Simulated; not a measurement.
# LiTi: from a guess to a relaxed structure, part 2 of 2

The task: take a trial cell of LiTi to zero force and stress.

DFT PBE, scalar-relativistic, plane waves, PAW. The steps go on from the part before.

## 4. Spin check on a coarse mesh

Input file input.yaml:

```yaml
crystal:
  lattice:
    - [2.5276626276, 0.0, 0.0]
    - [0.0, 2.5276626276, 0.0]
    - [0.0, 0.0, 5.5942292095]
  atoms:
    - { symbol: Li, position: [0.5, 0.5, 0.0] }
    - { symbol: Ti, position: [0.5, 0.5, 0.5], spin: 1.0 }
basis:
  ecutwfc: 420
kpoints:
  mp_grid: { grid: [6, 6, 4] }
hamiltonian:
  xc: pbe
scf:
  occupations: { method: gaussian, width: 0.1 }
  lower_state_search: "off"
output:
  forces: true
  stress: true
  eigenvalues: true
  populations: true
magnetization:
  spin_polarized: true
```

Command:

```console
$ dft run input.yaml --threads 1 --pin off --max-ram 2560MiB --backend cpu --events-out ev --progress --plain --runs-dir out
```

The program printed, cut to the lines that bear on the results:

```text
[...]
SCF converged after 19 iterations
Magnetization: 0.1500 μB (7.5750 up, 7.4250 down)
Absolute magnetization: 0.1627 μB (∫|ρ↑−ρ↓|, with the PAW one-centre terms)
Spin contamination: 0.0041 ħ² per cell (⟨S²⟩ above its minimum at these occupations)
Per-site moments (μB) at R_I (Å): [(-0.001912616565815683, 1.042660833885), (0.1180878431855506, 1.042660833885)]
Free energy (F): -2703.246775 eV
[...]
E sigma→0 (E₀):  -2703.241430 eV
Entropy (-TS):   -0.010689 eV (-5.344 meV/atom)
Fermi energy:    6.861237 eV
[...]
--- Forces (eV/Å), atoms counted from 1 ---
  atom   1  Li     0.00000000     0.00000000     0.00000000
  atom   2  Ti     0.00000000     0.00000000     0.00000000
[...]
--- Stress (GPa, compression-positive) ---
        0.030469       0.000000       0.000000
        0.000000       0.030469       0.000000
        0.000000       0.000000       0.216644
  P = ⅓ Tr σ = 0.0925 GPa (0.925 kbar)
--- Band table (eV; the first three rows and the last of 60) ---
  k-point 0 ↑: bands = ["-49.7343", "-39.4722", "-26.0228", "-25.3274", "-25.3274", "2.1851", "5.2850", "5.5662", "5.9086", "10.0986", "10.0986", "10.5161"]
[...]
--- Löwdin populations: 2 sites ---
  site symbol       q [e]    m [muB]
     0     Li      2.6786    -0.0064
     1     Ti     11.9846     0.1560
  spilling = 0.022449 (of n_electrons = 15.000000)
```

It took 1.8 s on 1 thread of AMD EPYC 9R14 (Zen 4), shared host; peak memory 0.36 GiB.

Per atom:

| atom | moment in the atom's sphere (μB) | Löwdin electrons |
| --- | --- | --- |
| Li1 | 0.00 | 2.68 |
| Ti2 | 0.12 | 11.98 |

The Löwdin counts miss 0.34 of the 15 electrons, which the atomic orbitals do not span, so they are no charges.

The same cell is solved with trial moments on Ti. The largest site moment that stays is 0.12 μB and the cell's total 0.15 μB. The workflow keeps spin only above 0.25 μB on a site, so the next run goes without spin.

## 5. Relaxation on the finer mesh

The end of the coarse run is made exact in the group found at a tolerance of 0.06 Å and reduced to its primitive cell.

Input file input.yaml:

```yaml
crystal:
  lattice:
    - [2.5276626276, 0.0, 0.0]
    - [0.0, 2.5276626276, 0.0]
    - [0.0, 0.0, 5.5942292095]
  atoms:
    - { symbol: Li, position: [0.5, 0.5, 0.0] }
    - { symbol: Ti, position: [0.5, 0.5, 0.5] }
basis:
  ecutwfc: 420
kpoints:
  mp_grid: { grid: [22, 22, 10] }
hamiltonian:
  xc: pbe
scf:
  occupations: { method: gaussian, width: 0.1 }
output:
  forces: true
  stress: true
  eigenvalues: true
  write_density: true
  write_potential: true
  elf: true
  volumetric_format: npy
relax:
  adjacent_minimum: "off"
  f_tol: 0.01
  max_steps: 80
  cell: { stress_tol: 0.05 }
```

Command:

```console
$ dft run input.yaml --threads 1 --pin off --max-ram 2560MiB --backend cpu --events-out ev --progress --plain --runs-dir out
```

The program printed:

```text
Warning: RAYON_NUM_THREADS=1 ignored (pool sized by the plan → 1); use --threads N
Engine: dft, x86_64-unknown-linux-gnu
Pseudopotentials: kind: paw
Pseudopotential: Li, paw, valence charge 3, recommended cutoff 420 eV (normal), Li.paw
Pseudopotential: Ti, paw, valence charge 12, recommended cutoff 420 eV (normal), Ti.paw
Functional definition: PBE
  parameter kappa = 0.804
  parameter beta = 0.06672455060314922
  exchange = pbe_x(kappa = kappa, mu = beta*pi^2/3)
  correlation = pbe_c(beta = beta)
Crystal: 2 atoms, lattice volume = 35.742 Å³
Basis set: ecut = 420 eV, 699 PW (Γ), exchange–correlation on 36×36×80 points (8 copies of the dense FFT grid, shifted against one another)
Bands: 12, of which v1, the nominal top of the filled ones, is band 8 counted from 1 (7 counted from 0)
Symmetry: 16 space group operations
Space group: P4/mmm (ITA 123), of the structure as read, at distance tolerance 3.3e-5 Å
k-points: 468 of 4840
Non-local potential: Li, projectors of the file, l = 0: 3, l = 1: 2, l = 2: 1
Non-local potential: Ti, projectors of the file, l = 0: 3, l = 1: 2, l = 2: 3, l = 3: 1
PAW form: soft (Blöchl's): semilocal exchange-correlation on the pseudo side does not see the compensation charge
PAW one-centre angular grid: Li, 110 points (default); XC on 64 Gauss nodes
PAW one-centre angular grid: Ti, 590 points (default); XC on 64 Gauss nodes
Initial density: superposition of atomic densities (neutral atoms: chi_scale 0, normalization atom), corrected by the library's trained network
Initial wavefunctions: pseudopotential atomic-orbital guess
Functional: x = pbe(κ = 0.804, μ = 0.2195149727645171), c = pbe(β = 0.06672455060314922)
SCF iter   1: F=—  HF=-2703.296403 eV  |F-HF|=—  |Δ(HF+E_count)|=         —  Δρ=3.26e-3  dr2=9.86e-3  ethr=1.77e-3  ⟨swp⟩=4.1  Hψ=27844  notcnv=0
preconditioner: auto → none  [metal: Δε(μ)=0.002 eV  Ē_g=3.758 eV  σ=0.100 eV  W_gap=0.01  n_scr=4 (ndim 8)  ℏωp=13.9 eV  f_vac=0.000  D(μ)=1.47/eV (n_scr^D=16)  sad-step TF]
SCF iter   2: F=—  HF=-2703.295888 eV  |F-HF|=—  |Δ(HF+E_count)|=   5.15e-4  Δρ=2.44e-3  dr2=8.00e-3  ethr=6.57e-5  ⟨swp⟩=1.0  Hψ=9360  notcnv=0
SCF iter   3: F=—  HF=-2703.295024 eV  |F-HF|=—  |Δ(HF+E_count)|=   8.65e-4  Δρ=8.82e-4  dr2=1.11e-3  ethr=5.34e-5  ⟨swp⟩=1.9  Hψ=6441  notcnv=0
SCF iter   4: F=—  HF=-2703.294781 eV  |F-HF|=—  |Δ(HF+E_count)|=   2.42e-4  Δρ=1.56e-4  dr2=9.35e-6  ethr=7.40e-6  ⟨swp⟩=1.9  Hψ=6239  notcnv=0
SCF iter   5: F=—  HF=-2703.294721 eV  |F-HF|=—  |Δ(HF+E_count)|=   6.00e-5  Δρ=4.27e-5  dr2=4.28e-7  ethr=6.23e-8  ⟨swp⟩=1.7  Hψ=6279  notcnv=0
SCF iter   6: F=-2703.294722 eV  HF=-2703.294722 eV  |F-HF|=6.52e-10  |Δ(HF+E_count)|=   2.44e-7  Δρ=5.09e-6  dr2=7.63e-9  ethr=6.67e-10  ⟨swp⟩=8.2  Hψ=33408  notcnv=0
SCF 1 converged in 6 iterations: F = -2703.294722 eV  dr2 = 7.63e-9
relax step   1: F+E_penalty+E_count = -2703.29472167 eV  Δ(F+E_penalty+E_count) = +0.000e0 eV  max|allowed force component| = 1.775e-30 eV/Å  Δτ_max = 0.0000 Å  P = +0.092 GPa  Ω = 35.742 Å³  (6 SCF iters, dr2 threshold 1.00e-7 eV, accepted)
Crystal: 2 atoms, lattice volume = 35.890 Å³
Initial density: handed on by an earlier stage of this run
Initial wavefunctions: those handed on with the density
iter 1 solved again at ethr=7.38e-8 eV; its pass at ethr=3.10e-3 eV (dr2=1.11e-5 eV) is discarded
SCF iter   1: F=—  HF=-2703.294847 eV  |F-HF|=—  |Δ(HF+E_count)|=         —  Δρ=2.42e-4  dr2=2.65e-5  ethr=7.38e-8  ⟨swp⟩=2.0  Hψ=35400  notcnv=0
eigensolver tolerance schedule calibrated: the retry pair's looser diagonalisation under-reported the residual by θ = 0.58 (0.13/decade); ethr = c·dr2/N_el runs at the constant in force after the calibration composes with the one it found (an armed cap, an earlier calibration), c = 6.3e-2
preconditioner: auto → none  [metal: Δε(μ)=0.002 eV  Ē_g=3.742 eV  σ=0.100 eV  W_gap=0.01  n_scr=4 (ndim 8)  ℏωp=13.9 eV  f_vac=0.000  D(μ)=1.45/eV (n_scr^D=8)]
SCF iter   2: F=—  HF=-2703.294777 eV  |F-HF|=—  |Δ(HF+E_count)|=   7.04e-5  Δρ=7.74e-5  dr2=2.11e-6  ethr=7.38e-8  ⟨swp⟩=2.7  Hψ=8546  notcnv=0
iter 3 did not close the SCF: its close was put off for the readings that it lacked (scf_convergence_deferred on its scf_iter line)
SCF iter   3: F=-2703.294776 eV  HF=-2703.294776 eV  |F-HF|=1.36e-8  |Δ(HF+E_count)|=   3.28e-7  Δρ=2.32e-5  dr2=1.42e-7  ethr=8.88e-9  ⟨swp⟩=2.0  Hψ=6679  notcnv=0
iter 4 did not close the SCF: its close was put off for the readings that it lacked (scf_convergence_deferred on its scf_iter line)
SCF iter   4: F=-2703.294776 eV  HF=-2703.294776 eV  |F-HF|=4.09e-9  |Δ(HF+E_count)|=   7.42e-9  Δρ=5.91e-6  dr2=1.60e-8  ethr=5.99e-10  ⟨swp⟩=2.6  Hψ=8243  notcnv=0
iter 5 did not close the SCF: its close was put off for the readings that it lacked (scf_convergence_deferred on its scf_iter line)
SCF iter   5: F=-2703.294776 eV  HF=-2703.294776 eV  |F-HF|=8.69e-11  |Δ(HF+E_count)|=   1.59e-9  Δρ=8.89e-7  dr2=2.65e-10  ethr=6.72e-11  ⟨swp⟩=2.0  Hψ=7118  notcnv=0
SCF iter   6: F=-2703.294776 eV  HF=-2703.294776 eV  |F-HF|=0.00e0  |Δ(HF+E_count)|=  1.06e-10  Δρ=5.03e-8  dr2=4.90e-13  ethr=1.11e-12  ⟨swp⟩=3.2  Hψ=21699  notcnv=0
the search or the solves at the SCF's close seem to have found levels that the self-consistency loop had missed (the run counts 1). By its estimate they hold under 1e-12 electrons; where the run keeps them, the occupations were computed again with them
SCF 2 converged in 6 iterations: F = -2703.294776 eV  dr2 = 4.90e-13
relax step   2: F+E_penalty+E_count = -2703.29477643 eV  Δ(F+E_penalty+E_count) = -5.476e-5 eV  max|allowed force component| = 3.944e-30 eV/Å  Δτ_max = 0.0000 Å  P = -0.025 GPa  Ω = 35.890 Å³  energy of the carried Pulay correction = -7.346e-6 eV  (6 SCF iters, dr2 threshold 2.00e-7 eV, accepted)
Crystal: 2 atoms, lattice volume = 35.841 Å³
iter 1 solved again at ethr=1.90e-8 eV; its pass at ethr=3.10e-3 eV (dr2=2.85e-6 eV) is discarded
SCF iter   1: F=—  HF=-2703.294893 eV  |F-HF|=—  |Δ(HF+E_count)|=         —  Δρ=1.02e-4  dr2=5.46e-6  ethr=1.90e-8  ⟨swp⟩=2.1  Hψ=33961  notcnv=0
preconditioner: auto → none  [metal: Δε(μ)=0.010 eV  Ē_g=3.744 eV  σ=0.100 eV  W_gap=0.05  n_scr=4 (ndim 8)  ℏωp=13.9 eV  f_vac=0.000  D(μ)=1.45/eV (n_scr^D=8)]
SCF iter   2: F=—  HF=-2703.294828 eV  |F-HF|=—  |Δ(HF+E_count)|=   6.54e-5  Δρ=3.23e-5  dr2=3.78e-7  ethr=1.90e-8  ⟨swp⟩=2.2  Hψ=7015  notcnv=0
iter 3 did not close the SCF: its close was put off for the readings that it lacked (scf_convergence_deferred on its scf_iter line)
SCF iter   3: F=-2703.294828 eV  HF=-2703.294828 eV  |F-HF|=3.99e-9  |Δ(HF+E_count)|=   5.99e-8  Δρ=1.07e-5  dr2=3.18e-8  ethr=2.52e-9  ⟨swp⟩=2.0  Hψ=6520  notcnv=0
iter 4 did not close the SCF: its close was put off for the readings that it lacked (scf_convergence_deferred on its scf_iter line)
SCF iter   4: F=-2703.294828 eV  HF=-2703.294828 eV  |F-HF|=2.16e-10  |Δ(HF+E_count)|=  3.15e-10  Δρ=2.76e-6  dr2=2.61e-9  ethr=2.12e-10  ⟨swp⟩=2.5  Hψ=7848  notcnv=0
iter 5 did not close the SCF: its close was put off for the readings that it lacked (scf_convergence_deferred on its scf_iter line)
SCF iter   5: F=-2703.294828 eV  HF=-2703.294828 eV  |F-HF|=1.64e-11  |Δ(HF+E_count)|=  4.60e-10  Δρ=4.15e-7  dr2=5.45e-11  ethr=1.74e-11  ⟨swp⟩=1.8  Hψ=6815  notcnv=0
SCF iter   6: F=-2703.294828 eV  HF=-2703.294828 eV  |F-HF|=0.00e0  |Δ(HF+E_count)|=  2.00e-11  Δρ=3.97e-8  dr2=3.29e-13  ethr=1.00e-12  ⟨swp⟩=3.8  Hψ=21342  notcnv=0
SCF 3 converged in 6 iterations: F = -2703.294828 eV  dr2 = 3.29e-13
relax step   3: F+E_penalty+E_count = -2703.29482760 eV  Δ(F+E_penalty+E_count) = -5.117e-5 eV  max|allowed force component| = 3.747e-30 eV/Å  Δτ_max = 0.0000 Å  P = +0.008 GPa  Ω = 35.841 Å³  energy of the carried Pulay correction = -5.010e-6 eV  (6 SCF iters, dr2 threshold 1.33e-7 eV, accepted)
Initial wavefunctions: pseudopotential atomic-orbital guess (no wavefunctions were taken with the density)
iter 1 solved again at ethr=5.40e-9 eV; its pass at ethr=3.10e-3 eV (dr2=8.11e-7 eV) is discarded
SCF iter   1: F=—  HF=-2703.294895 eV  |F-HF|=—  |Δ(HF+E_count)|=         —  Δρ=3.21e-5  dr2=8.69e-9  ethr=5.40e-9  ⟨swp⟩=2.7  Hψ=43492  notcnv=0
preconditioner: auto → none  [metal: Δε(μ)=0.009 eV  Ē_g=3.744 eV  σ=0.100 eV  W_gap=0.05  n_scr=4 (ndim 8)  ℏωp=13.9 eV  f_vac=0.000  D(μ)=1.45/eV (n_scr^D=8)]
SCF iter   2: F=—  HF=-2703.294832 eV  |F-HF|=—  |Δ(HF+E_count)|=   6.28e-5  Δρ=1.61e-5  dr2=2.69e-9  ethr=5.79e-11  ⟨swp⟩=2.0  Hψ=8831  notcnv=0
SCF iter   3: F=—  HF=-2703.294832 eV  |F-HF|=—  |Δ(HF+E_count)|=   4.45e-7  Δρ=4.38e-6  dr2=5.41e-10  ethr=1.79e-11  ⟨swp⟩=1.8  Hψ=6890  notcnv=0
SCF iter   4: F=—  HF=-2703.294832 eV  |F-HF|=—  |Δ(HF+E_count)|=   3.52e-8  Δρ=2.94e-7  dr2=4.59e-11  ethr=3.61e-12  ⟨swp⟩=1.9  Hψ=6368  notcnv=0
iter 5 did not close the SCF: its close was put off for the readings that it lacked (scf_convergence_deferred on its scf_iter line)
SCF iter   5: F=-2703.294832 eV  HF=-2703.294832 eV  |F-HF|=5.91e-12  |Δ(HF+E_count)|=  7.41e-11  Δρ=9.15e-8  dr2=1.10e-11  ethr=1.00e-12  ⟨swp⟩=1.0  Hψ=5616  notcnv=0
iter 6 did not close the SCF: its close was put off for the readings that it lacked (scf_convergence_deferred on its scf_iter line)
SCF iter   6: F=-2703.294832 eV  HF=-2703.294832 eV  |F-HF|=0.00e0  |Δ(HF+E_count)|=  1.36e-12  Δρ=2.84e-8  dr2=6.19e-13  ethr=1.00e-12  ⟨swp⟩=1.0  Hψ=5616  notcnv=0
iter 7 did not close the SCF: its close was put off for the readings that it lacked (scf_convergence_deferred on its scf_iter line)
SCF iter   7: F=-2703.294832 eV  HF=-2703.294832 eV  |F-HF|=4.55e-13  |Δ(HF+E_count)|=  4.55e-13  Δρ=1.31e-9  dr2=3.56e-16  ethr=1.00e-12  ⟨swp⟩=1.0  Hψ=5616  notcnv=0
iter 8 did not close the SCF: its close was put off for the readings that it lacked (scf_convergence_deferred on its scf_iter line)
SCF iter   8: F=-2703.294832 eV  HF=-2703.294832 eV  |F-HF|=9.09e-13  |Δ(HF+E_count)|=  4.55e-13  Δρ=5.28e-10  dr2=2.53e-16  ethr=1.00e-12  ⟨swp⟩=1.0  Hψ=5616  notcnv=0
SCF iter   9: F=-2703.294832 eV  HF=-2703.294832 eV  |F-HF|=9.09e-13  |Δ(HF+E_count)|=    0.00e0  Δρ=2.71e-10  dr2=8.58e-17  ethr=1.00e-12  ⟨swp⟩=1.3  Hψ=13281  notcnv=0
SCF 4 converged in 9 iterations: F = -2703.294832 eV  dr2 = 8.58e-17
relax step   4: F+E_penalty+E_count = -2703.29483221 eV  Δ(F+E_penalty+E_count) = -4.613e-6 eV  max|allowed force component| = 3.747e-30 eV/Å  Δτ_max = 0.0000 Å  P = +0.008 GPa  Ω = 35.841 Å³  stress off target by 1.30e-2 GPa  SCF on the basis re-selected at this cell (its energy is not comparable with the rows above)  (9 SCF iters)
basis re-selected at this cell: Δ(F+E_penalty+E_count) = -4.613e-6 eV, ΔP = -0.000 GPa vs the last step (what re-selecting the basis moved, of the pressure what is left beyond the Pulay correction that the steps carried, after the strain that the cell walked since its last selection, with what the two solves' SCF thresholds leave and, on support functions, any second-order correction that the steps lacked; it is no measure of the basis error at this ecutwfc). This SCF's stress stands 1.30e-2 GPa from its target on what of the cell is left free (relax.cell.stress_tol is 5.00e-2 GPa) and its largest allowed force component is 3.75e-30 eV/Å (relax.f_tol is 1.00e-2 eV/Å): within both
SCF converged after 9 iterations
Free energy (F): -2703.294832 eV
Harris-Foulkes:  -2703.294832 eV  (|F-HF|=9.09e-13)
Internal energy: -2703.287579 eV  (E = F + TS)
E sigma→0 (E₀):  -2703.291206 eV
Entropy (-TS):   -0.007253 eV (-3.626 meV/atom)
Fermi energy:    6.915484 eV
--- Per-component energies (eV) ---
  E_band       = -305.091131
  E_kinetic    = 295.218174
  E_local      = -1492.415771  (includes V_loc(G=0)·N_el)
  E_nonlocal   = -22.830798
  E_hartree    = 617.610901
  E_xc         = -107.340874
  E_vxc        = -134.639723  (∫ρ·V_xc dr)
  E_paw        = -1069.911210  (= ΣΔE_a)
  E_vpaw       = -185.644959  (= ΣTr[D̂ρ^β])
  E_aug_tail   = 0.000143  (compensation charges beyond the density's cutoff)
  E_ewald      = -923.618145
  E_smearing   = -0.007253  (= −TS)
  E_closure    = 0.000000  (closes the sum)
  Σ components = -2703.294832   (vs F -2703.294832, Δ=0.00e0)
--- Forces (eV/Å), atoms counted from 1 ---
  atom   1  Li     0.00000000     0.00000000     0.00000000
  atom   2  Ti     0.00000000     0.00000000     0.00000000
  max |Σ_I F_I| component: 1.14e-29 eV/Å
--- Stress (GPa, compression-positive) ---
        0.012979       0.000000       0.000000
        0.000000       0.012979       0.000000
        0.000000       0.000000      -0.001339
  P = ⅓ Tr σ = 0.0082 GPa (0.082 kbar)
--- Band table (eV; the first three rows and the last of 468) ---
  k-point 0: bands = ["-49.6963", "-39.4995", "-26.0107", "-25.2769", "-25.2769", "2.1886", "5.2982", "5.6706", "5.8828", "10.1190", "10.1190", "10.4703"]
  k-point 1: bands = ["-49.6963", "-39.4995", "-26.0106", "-25.2769", "-25.2769", "2.2194", "5.1805", "5.6707", "5.8940", "10.1183", "10.1183", "10.6627"]
  k-point 2: bands = ["-49.6962", "-39.4995", "-26.0105", "-25.2769", "-25.2769", "2.3071", "4.8958", "5.6709", "5.9096", "10.1164", "10.1164", "11.1892"]
  k-point 467: bands = ["-49.3216", "-39.4125", "-26.2845", "-26.2845", "-25.7235", "4.4821", "7.0912", "7.0912", "9.1916", "12.5969", "12.7735", "12.7735"]
--- Relaxed structure (3 steps of the walk, 3 accepted, 1 SCFs on fresh bases) ---
  F+E_penalty+E_count = -2703.29483221 eV   max|allowed force component| = 3.747e-30 eV/Å   (the final SCF, on the basis selected at the relaxed cell)
  cell:  # Å, volume = 35.8408 Å³
    - [2.5276392817641, -4.618314002374665e-36, 0.0]
    - [-4.618314002374665e-36, 2.5276392817641, 0.0]
    - [0.0, 0.0, 5.609801959333971]
  atoms:
    - { symbol: Li, position: [0.5, 0.5, 0.0] }
    - { symbol: Ti, position: [0.5, 0.5, 0.49999999999999994] }
```

Run time: 24 s. Hardware: 1 thread of AMD EPYC 9R14 (Zen 4), shared host; peak memory 0.57 GiB.

Relaxation path:

| step | E - E(step 1) (eV/cell) | largest force component (eV/Å) | pressure (GPa) | volume (Å³) |
| --- | --- | --- | --- | --- |
| 1 | 0.0000 | 0.0000 | 0.09 | 35.74 |
| 2 | -0.0001 | 0.0000 | -0.02 | 35.89 |
| 3 | -0.0001 | 0.0000 | 0.01 | 35.84 |
| 4 | -0.0001 | 0.0000 | 0.01 | 35.84 |

Step 1 is the start. Step 4 repeats the geometry before it on a plane-wave basis chosen anew for that cell, so its energy need not be comparable with the rows above.

|  | before | after | change |
| --- | --- | --- | --- |
| a (Å) | 2.528 | 2.528 | 0.0 % |
| b (Å) | 2.528 | 2.528 | 0.0 % |
| c (Å) | 5.594 | 5.610 | +0.3 % |
| volume (Å³/atom) | 17.87 | 17.92 | +0.3 % |
| shortest distance (Å) | 2.528 | 2.528 | 0.0 % |
| space group (0.01 Å) | P4/mmm | P4/mmm | same |

Forces and stress were held to the start's 16 operations: a distortion of lower symmetry was not tested.

Density in a lattice plane of the grid's cell (edges 2.53 and 5.61 Å, at 0.500 of the third edge), which holds Li and Ti.

Values in e/Å³, 12 rows by 6 columns:
```
0.06 0.06 0.35 1.47 0.35 0.06
0.08 0.08 0.08 0.08 0.08 0.08
0.10 0.10 0.10 0.10 0.10 0.10
0.15 0.16 0.29 0.45 0.29 0.16
0.23 0.48 2.94 5.63 2.94 0.48
0.30 0.98 6.42 9.95 6.42 0.98
0.23 0.48 2.94 5.63 2.94 0.48
0.15 0.16 0.29 0.45 0.29 0.16
0.10 0.10 0.10 0.10 0.10 0.10
0.08 0.08 0.08 0.08 0.08 0.08
0.06 0.06 0.35 1.47 0.35 0.06
0.06 0.08 2.17 8.17 2.17 0.08
```
Columns run along the first of these edges and rows up along the second, over one cell in 6 and 12 even steps from the bottom left corner. Atoms in the plane (fractional): Li at (0.50, 0.00), Ti at (0.50, 0.50).

ELF in the same plane.

Ten even steps from '0' (0.03) to '9' (0.98):
```
2002898200
4200121002
5420000024
6543111345
5532101235
4310000013
3211232112
2124666421
2246434642
2246202642
2246434642
2124666421
3211232112
4310000013
5532101235
6543111345
5420000024
4200121002
2002898200
1005999500
```
Columns run along the first of these edges and rows up along the second, over one cell in 10 and 20 even steps from the bottom left corner. Atoms in the plane (fractional): Li at (0.50, 0.00), Ti at (0.50, 0.50).

Both are smooth fields of the valence electrons: close to the nuclei they are not physical.

The highest ELF values outside the cores: 0.72 between the atoms, 2.2 Å from Li.

## 6. Outcome

This closing draws on all 2 parts. Changes of volume or cell count from the first structure of part 1.

| quantity | value |
| --- | --- |
| symmetry at the end (tolerance 0.05 Å) | space group P4/mmm (No. 123) |
| conventional cell | a = 2.528 Å, b = 2.528 Å, c = 5.610 Å, α = 90.00°, β = 90.00°, γ = 90.00° |
| volume | 17.92 Å³/atom |
| energy over the elements | +0.53 eV/atom |
| gap on the mesh | none (metal) |

In words: The space group P4/mmm (No. 123) is kept, and the volume per atom grows by 30.3 % from the first guess. The formation energy is positive, so the separate elements lie lower. No finished test with a distortion of lower symmetry is shown, so the end may be a saddle point. Other magnetic orders were not searched.
